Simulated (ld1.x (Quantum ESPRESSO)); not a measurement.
# Fr: generating and testing a PAW potential

Aim: build the potential from the settings below, then test how well it stands in for the atom: other configurations, scattering, ghost states and the plane-wave cutoff that it needs.

Method: ld1.x (Quantum ESPRESSO) 7.5, PBEsol, scalar-relativistic.

**1. Starting point**

The settings as typed:

* element: francium (Fr, Z = 87)
* type: PAW
* frozen core: [Xe] 4f14 5d10
* valence charge: 9
* reference configuration: 6s2 6p6 7s1 7p0
* partial waves: 6s (bound): rcut 3.40, rcutus 3.65 bohr; 7s (bound): rcut 3.40, rcutus 3.65 bohr; 6p (bound): rcut 3.15, rcutus 3.50 bohr; 7p (bound, empty): rcut 3.15, rcutus 3.50 bohr; 6d channel at 0.1 Ry: rcut 2.10, rcutus 2.90 bohr
* local potential: all-electron potential smoothed inside 2.30 bohr (lloc = -1)
* core correction: Bessel-smoothed model core inside 1.50 bohr
* augmentation charge: PSQ, inside the norm-conserving radii

The nodes and maxima of the atom's own shells, from an earlier all-electron run, set the scale for the radii.

All-electron outer shells of the reference configuration (PBEsol, scalar-relativistic, ld1.x):

```
shell  level (eV)  outermost node (bohr)  outermost maximum (bohr)
   5d      -57.61                   0.47                      0.90
   6s      -28.53                   0.88                      1.58
   6p      -12.24                   1.01                      1.93
   7s       -2.17                   2.12                      4.58
   7p       -0.58                   2.81                      6.92
   6d       -0.21                   1.29                      4.75
```

**2. The generation run**

The input, Fr.in:

```
 &input
   title='Fr', zed=87., rel=1, dft='PBESOL', iswitch=3,
   config='[Rn] 6d-2 7s1 7p0',
   nld=3, rlderiv=3.95, eminld=-4.0, emaxld=5.0, deld=0.02
 /
 &inputp
   pseudotype=3, lpaw=.true., tm=.true., lloc=-1, rcloc=2.30,
   nlcc=.true., new_core_ps=.true., rcore=1.50,
   which_augfun='PSQ', rmatch_augfun_nc=.true.,
   file_pseudopw='Fr.UPF', file_wfcaegen='ae.wfc', file_wfcncgen='nc.wfc', file_beta='beta', file_chi='chi', file_wfcusgen='us.wfc'
 /
5
6S  1  0   2.00   0.00  3.40  3.65  0.0
7S  2  0   1.00   0.00  3.40  3.65  0.0
6P  2  1   6.00   0.00  3.15  3.50  0.0
7P  3  1   0.00   0.00  3.15  3.50  0.0
6D  3  2  -2.00   0.10  2.10  2.90  0.0
 &test
   configts(1)='6s2 6p6 7s1 7p0'
 /
```

The run is started by

```sh
$ ld1.x < Fr.in > Fr.out
```

Output in Fr.out (without the banner and most projector matrices):

```text
     Program LD1 v.7.5

     !!!!!!!!!!!!!!!!!!! WARNING !!!!!!!!!!!!!!!!!!!!!!!
     Message from routine ld1_readin:
     US requires at least two energies per channel 6D
     !!!!!!!!!!!!!!!!!!!!!!!!!!!!!!!!!!!!!!!!!!!!!!!!!!!
     --------------------------- All-electron run ----------------------------

     Fr
     scalar relativistic calculation

     atomic number is 87.00
     dft =PBESOL   lsd =0 sic =0 latt =0  beta=0.20 tr2=1.0E-14
     Exchange-correlation= PBESOL
                           (   1   4  10   8   0   0   0)
     mesh =1287 r(mesh) = 100.39294 a.u. xmin = -7.00 dx = 0.01250
     1 Ry =  13.60569312 eV, c = 137.03599908

     n l     nl                  e(Ry)          e(Ha)          e(eV)
     1 0     1S 1( 2.00)     -7451.7840     -3725.8920   -101386.6864
     2 0     2S 1( 2.00)     -1363.2261      -681.6130    -18547.6355
     2 1     2P 1( 6.00)     -1151.9427      -575.9714    -15672.9794
     3 0     3S 1( 2.00)      -336.2541      -168.1271     -4574.9704
     3 1     3P 1( 6.00)      -276.7403      -138.3701     -3765.2434
     4 0     4S 1( 2.00)       -81.3250       -40.6625     -1106.4828
     4 1     4P 1( 6.00)       -61.8541       -30.9270      -841.5672
     3 2     3D 1(10.00)      -220.7586      -110.3793     -3003.5732
     5 0     5S 1( 2.00)       -16.3012        -8.1506      -221.7893
     5 1     5P 1( 6.00)       -10.5473        -5.2736      -143.5033
     4 2     4D 1(10.00)       -40.8050       -20.4025      -555.1806
     6 0     6S 1( 2.00)        -2.0971        -1.0486       -28.5326
     5 2     5D 1(10.00)        -4.2346        -2.1173       -57.6147
     4 3     4F 1(14.00)       -17.9501        -8.9751      -244.2237
     6 1     6P 1( 6.00)        -0.8999        -0.4500       -12.2441
     7 0     7S 1( 1.00)        -0.1595        -0.0797        -2.1695
     7 1     7P 1( 0.00)        -0.0427        -0.0213        -0.5806

     final scf error:  6.1E-15 reached in  26 iterations

     Etot =  -48504.842411 Ry,  -24252.421205 Ha, -659942.000820 eV

     Ekin =   55887.821564 Ry,   27943.910782 Ha,  760392.549514 eV
     Encl = -121898.594603 Ry,  -60949.297301 Ha,-1658514.870292 eV
     Eh   =   18349.376926 Ry,    9174.688463 Ha,  249655.991458 eV
     Exc  =    -843.446298 Ry,    -421.723149 Ha,  -11475.671500 eV

     normalization and overlap integrals

     s(1S/1S) =  1.000000  <r> =   0.0148  <r2> =    0.0003  r(max) =   0.0090
     s(2S/2S) =  1.000000  <r> =   0.0622  <r2> =    0.0046  r(max) =   0.0528
     s(2P/2P) =  1.000000  <r> =   0.0572  <r2> =    0.0040  r(max) =   0.0443
     s(3S/3S) =  1.000000  <r> =   0.1605  <r2> =    0.0295  r(max) =   0.1491
     s(3P/3P) =  1.000000  <r> =   0.1635  <r2> =    0.0310  r(max) =   0.1491
     s(4S/4S) =  1.000000  <r> =   0.3502  <r2> =    0.1383  r(max) =   0.3317
     s(4P/4P) =  1.000000  <r> =   0.3752  <r2> =    0.1598  r(max) =   0.3531
     s(3D/3D) =  1.000000  <r> =   0.1484  <r2> =    0.0258  r(max) =   0.1220
     s(5S/5S) =  1.000000  <r> =   0.7495  <r2> =    0.6281  r(max) =   0.7023
     s(5P/5P) =  1.000000  <r> =   0.8475  <r2> =    0.8071  r(max) =   0.7859
     s(4D/4D) =  1.000000  <r> =   0.3915  <r2> =    0.1765  r(max) =   0.3576
     s(6S/6S) =  1.000000  <r> =   1.7607  <r2> =    3.4774  r(max) =   1.5826
     s(5D/5D) =  1.000000  <r> =   1.0345  <r2> =    1.2223  r(max) =   0.9018
     s(4F/4F) =  1.000000  <r> =   0.3972  <r2> =    0.1864  r(max) =   0.3156
     s(6P/6P) =  1.000000  <r> =   2.2575  <r2> =    5.7904  r(max) =   1.9330
     s(7S/7S) =  1.000000  <r> =   5.4863  <r2> =   34.3254  r(max) =   4.5795
     s(7P/7P) =  1.000000  <r> =   8.4940  <r2> =   83.0219  r(max) =   6.9178

     ------------------------ End of All-electron run ------------------------

     --------------------- Generating PAW atomic setup --------------------

      Generating local potential from pseudized AE potential:
      Matching radius rcloc =   2.3000

      Local pseudo, rcloc= 2.303 Estimated cut-off energy=     4.73 Ry

      Computing core charge for nlcc:

       r > 1.51 : true rho core
      Core charge pseudized with two Bessel functions
      Integrated core pseudo-charge :  19.25
      Wfc-us  6S rcutus= 3.611  Estimated cut-off energy=     4.50 Ry
      Wfc-us  7S rcutus= 3.611  Estimated cut-off energy=     9.14 Ry
      Wfc-us  6P rcutus= 3.522  Estimated cut-off energy=     6.86 Ry
      Wfc-us  7P rcutus= 3.522  Estimated cut-off energy=    12.58 Ry
      Wfc-us  6D rcutus= 2.884  Estimated cut-off energy=    13.15 Ry

     Required augmentation: PSQ   radius:    3.650000

     Q pseudized with Bessel functions
     Expected ecutrho=      98.9664 due to l1=  1   l2=  2

     Estimated PAW energy = -873.109671 Ryd

     The PAW screened D coefficients
     1.04669     2.64567     0.00000     0.00000     0.00000
     2.64567     2.68356     0.00000     0.00000     0.00000
     0.00000     0.00000     0.53078     0.44444     0.00000
     0.00000     0.00000     0.44444     0.19278     0.00000
     0.00000     0.00000     0.00000     0.00000     0.16060

     The PAW descreened D coefficients (US)
     2.47856     0.40375     0.00000     0.00000     0.00000
     0.40375    -0.06111     0.00000     0.00000     0.00000
     0.00000     0.00000     1.30245     0.02901     0.00000
     0.00000     0.00000     0.02901    -0.22625     0.00000
     0.00000     0.00000     0.00000     0.00000     0.20981

     ------------------- End of pseudopotential generation -------------------

     [... the all-electron block is printed once more ...]


     Computing logarithmic derivative in   3.96641
     Computing logarithmic derivative in   3.96641
     Computing the partial wave expansion
     R is outside the sphere for l=    0 j= 0.00
     R is outside the sphere for l=    0 j= 0.00
     R is outside the sphere for l=    1 j= 0.00
     R is outside the sphere for l=    1 j= 0.00
     R is outside the sphere for l=    2 j= 0.00

     ---------------------- Testing the pseudopotential ----------------------

     Fr
     scalar relativistic calculation

     atomic number is 87.00   valence charge is  9.00
     dft = SLA  PW   PSX  PSC   lsd =0 sic =0 latt =0  beta=0.20 tr2=1.0E-14
     mesh =1287 r(mesh) = 100.39294 xmin = -7.00 dx = 0.01250

     n l     nl             e AE (Ry)        e PS (Ry)    De AE-PS (Ry)
     1 0     6S   1( 2.00)       -2.09711       -2.09710       -0.00001
     2 1     6P   1( 6.00)       -0.89992       -0.89991       -0.00001
     2 0     7S   1( 1.00)       -0.15946       -0.15946       -0.00000
     3 1     7P   1( 0.00)       -0.04267       -0.04267       -0.00000

     eps = 7.0E-16  iter =  7

     Etot =  -48504.842411 Ry,  -24252.421205 Ha, -659942.000820 eV
     Etotps =  -873.109670 Ry,    -436.554835 Ha,  -11879.262239 eV

     Ekin =      86.096497 Ry,      43.048249 Ha,    1171.402523 eV
     Encl =    -146.310032 Ry,     -73.155016 Ha,   -1990.649390 eV
     Ehrt =      30.550173 Ry,      15.275087 Ha,     415.656282 eV
     Ecxc =    -843.446310 Ry,    -421.723155 Ha,  -11475.671653 eV
     (Ecc =     -38.913881 Ry,     -19.456940 Ha,    -529.450322 eV)

     ---------------------- End of pseudopotential test ----------------------
```

Wall time 3.6 s (1 thread of AMD EPYC 9R14, shared host). (Generation and the later configuration tests together.)

All-electron and pseudo partial waves u(r) = r·R(r), from the program's wave files:

```
r (bohr)    6s AE   6s PS
   0.182   0.0269  0.1335
   0.365   0.1151  0.2622
   0.548  -0.4499  0.3801
   0.730  -0.3534  0.4820
   0.912   0.0812  0.5651
   1.095   0.4966  0.6271
   1.277   0.7625  0.6660
   1.460   0.8830  0.6823
   1.642   0.8967  0.6770
   1.825   0.8443  0.6522
   2.007   0.7579  0.6116
   2.190   0.6578  0.5585
   2.372   0.5580  0.4975
   2.555   0.4646  0.4322
   2.738   0.3815  0.3669
   2.920   0.3104  0.3051
   3.102   0.2504  0.2492
   3.285   0.2005  0.2004
   3.468   0.1596  0.1596
   3.650   0.1267  0.1267
   3.832   0.1002  0.1002
   4.015   0.0789  0.0789
   4.198   0.0620  0.0620
   4.380   0.0487  0.0487
   4.562   0.0382  0.0382
   4.745   0.0298  0.0298
```

**3. Testing the new file in other configurations**

The input, Fr.test.in:

```
 &input
   title='Fr', zed=87., rel=1, dft='PBESOL', iswitch=2,
   config='[Rn] 6d-2 7s1 7p0'
 /
 &test
   file_pseudo='Fr.UPF', nconf=6,
   configts(1)='6s2 6p6 7s1 7p0',
   configts(2)='6s2 6p6 7s0 7p0',
   configts(3)='6s2 6p6 7s0.5 7p0',
   configts(4)='6s2 6p6 7s0 7p1',
   configts(5)='6s2 6p5 7s1 7p0',
   configts(6)='6s1 6p6 7s1 7p0'
 /
```

The run is started by

```sh
$ ld1.x < Fr.test.in > Fr.test.out
```

Fr.test.out, the pseudopotential blocks:

```text
     ---------------------- Testing the pseudopotential ----------------------

     Fr
     scalar relativistic calculation

     atomic number is 87.00   valence charge is  9.00
     dft =SLA  PW   PSX  PSC   lsd =0 sic =0 latt =0  beta=0.20 tr2=1.0E-14
     mesh =1287 r(mesh) = 100.39294 xmin = -7.00 dx = 0.01250

     n l     nl             e AE (Ry)        e PS (Ry)    De AE-PS (Ry)
     1 0     6S   1( 2.00)       -2.09711       -2.09710       -0.00001
     2 1     6P   1( 6.00)       -0.89992       -0.89991       -0.00001
     2 0     7S   1( 1.00)       -0.15946       -0.15946       -0.00000
     3 1     7P   1( 0.00)       -0.04267       -0.04267       -0.00000

     eps = 4.8E-16  iter =  7

     Etot =  -48504.842411 Ry,  -24252.421205 Ha, -659942.000817 eV
     Etotps =  -873.109670 Ry,    -436.554835 Ha,  -11879.262239 eV

     Ekin =      86.096498 Ry,      43.048249 Ha,    1171.402525 eV
     Encl =    -146.310032 Ry,     -73.155016 Ha,   -1990.649394 eV
     Ehrt =      30.550173 Ry,      15.275087 Ha,     415.656282 eV
     Ecxc =    -843.446310 Ry,    -421.723155 Ha,  -11475.671653 eV
     (Ecc =     -38.913881 Ry,     -19.456940 Ha,    -529.450322 eV)

     ---------------------- End of pseudopotential test ----------------------

     ---------------------- Testing the pseudopotential ----------------------

     Fr
     [...]
     n l     nl             e AE (Ry)        e PS (Ry)    De AE-PS (Ry)
     1 0     6S   1( 2.00)       -2.48527       -2.48575        0.00048
     2 1     6P   1( 6.00)       -1.28238       -1.28271        0.00033
     2 0     7S   1( 0.00)       -0.42902       -0.42875       -0.00027
     3 1     7P   1( 0.00)       -0.23934       -0.23947        0.00013

     eps = 6.4E-15  iter =  8

     Etot =  -48504.550557 Ry,  -24252.275278 Ha, -659938.029943 eV
     Etotps =  -872.817868 Ry,    -436.408934 Ha,  -11875.292062 eV
     dEtot_ae =       0.291854 Ry
     dEtot_ps =       0.291803 Ry,   Delta E=       0.000051 Ry

     [...]
     ---------------------- End of pseudopotential test ----------------------

     ---------------------- Testing the pseudopotential ----------------------

     Fr
     [...]
     n l     nl             e AE (Ry)        e PS (Ry)    De AE-PS (Ry)
     1 0     6S   1( 2.00)       -2.27944       -2.27973        0.00029
     2 1     6P   1( 6.00)       -1.08030       -1.08049        0.00019
     2 0     7S   1( 0.50)       -0.28960       -0.28957       -0.00003
     3 1     7P   1( 0.00)       -0.14168       -0.14172        0.00004

     eps = 2.7E-15  iter = 12

     Etot =  -48504.730647 Ry,  -24252.365323 Ha, -659940.480192 eV
     Etotps =  -872.997910 Ry,    -436.498955 Ha,  -11877.741660 eV
     dEtot_ae =       0.111764 Ry
     dEtot_ps =       0.111761 Ry,   Delta E=       0.000003 Ry

     [...]
     ---------------------- End of pseudopotential test ----------------------

     ---------------------- Testing the pseudopotential ----------------------

     Fr
     [...]
     n l     nl             e AE (Ry)        e PS (Ry)    De AE-PS (Ry)
     1 0     6S   1( 2.00)       -2.20857       -2.20926        0.00069
     2 1     6P   1( 6.00)       -1.00748       -1.00791        0.00043
     2 0     7S   1( 0.00)       -0.21189       -0.21182       -0.00006
     3 1     7P   1( 1.00)       -0.09239       -0.09240        0.00001

     eps = 2.4E-15  iter = 13

     Etot =  -48504.725356 Ry,  -24252.362678 Ha, -659940.408210 eV
     Etotps =  -872.992741 Ry,    -436.496370 Ha,  -11877.671328 eV
     dEtot_ae =       0.117054 Ry
     dEtot_ps =       0.116930 Ry,   Delta E=       0.000125 Ry

     [...]
     ---------------------- End of pseudopotential test ----------------------
```

2 tests gave no usable energy difference (6s2 6p5 7s1 7p0; 6s1 6p6 7s1 7p0); the test run stopped with "negative rho".

The tests as a table, with energies relative to 6s2 6p6 7s1 7p0.

```csv
valence configuration,charge,ΔE all-electron (eV),error AE − PS (meV)
6s2 6p6 7s0 7p0,+1,3.971,+0.7
6s2 6p6 7s0.5 7p0,+0.5,1.521,0.0
6s2 6p6 7s0 7p1,0,1.593,+1.7
```

**4. Scattering by logarithmic derivatives**

Taken from the files of the generation run. The phase is arctan(r·u′/u) with u = r·R, unwrapped, with energies in Ry. A pole is an energy at which the radial function vanishes at the test radius. The pseudo phase is shifted by a multiple of π to meet the all-electron one at the reference energy. Levels narrower than the energy grid can be missing from the poles. Left out: s, p, where the overlap operator is not positive , so their phases aren't trusted. The last column is the largest difference on the grid between −1 and +1 Ry.

| channel | radius (bohr) | reference (Ry) | poles AE | poles PS | window around the reference with phases within 0.05 rad (Ry) | largest difference near zero (rad) |
| --- | --- | --- | --- | --- | --- | --- |
| d | 3.97 | 0.10 | 0.70, 4.04 | 0.69, 3.21 | below 1.4 | 0.006 |

Phases (rad) along the scan:

```
E (Ry)    d AE    d PS
 -4.00   1.444   1.444
 -3.52   1.435   1.435
 -3.04   1.424   1.424
 -2.56   1.411   1.410
 -2.08   1.392   1.392
 -1.60   1.365   1.365
 -1.12   1.319   1.319
 -0.64   1.221   1.220
 -0.16   0.768   0.766
  0.32  -1.298  -1.299
  0.80  -1.608  -1.614
  1.28  -1.755  -1.781
  1.76  -2.032  -2.281
  2.24  -3.687  -4.305
  2.72  -4.458  -4.607
  3.20  -4.607  -4.710
  3.68  -4.676  -4.794
  4.16  -4.723  -4.951
  4.64  -4.765  -6.530
```

**5. Plane-wave convergence, by spherical Bessel functions**

This step uses the generator's waves and projectors in a separate script. Basis: spherical Bessel functions vanishing at 20 bohr, q² up to the cutoff; potential fixed at the reference.

No cutoffs are read. The overlap operator is not positive in s, p (lowest eigenvalue -0.158), so the test is not defined there. The ghost test is not conclusive.

**6. Summary of results**

```
                                                quantity                                             value
                                                 cutoffs                                    not determined
                                            bound ghosts                                    not determined
                            largest test error (AE − PS)  +1.7 meV, for 6s2 6p6 7s0 7p1 (2 tests unsolved)
largest phase difference near zero energy, channels read                                         0.006 rad
         lowest eigenvalue of the overlap (Bessel basis)                                        -0.158 (p)
               density cutoff estimated by the generator                                             99 Ry
```

**Reading.** The overlap operator is not positive definite in s, p, so a plane-wave run would break down once the basis is large enough. The worst unpolarised test, 6s2 6p6 7s0 7p1, is off by 1.7 meV on 1.6 eV; by total energies transferability rates as very good where solved. The test run broke off, so later configurations gave nothing; the verdict rests on few tests. No cutoffs are read. Ghosts could not be judged. Near zero energy the phases of the channels with partial waves that could be evaluated agree within 0.006 rad.
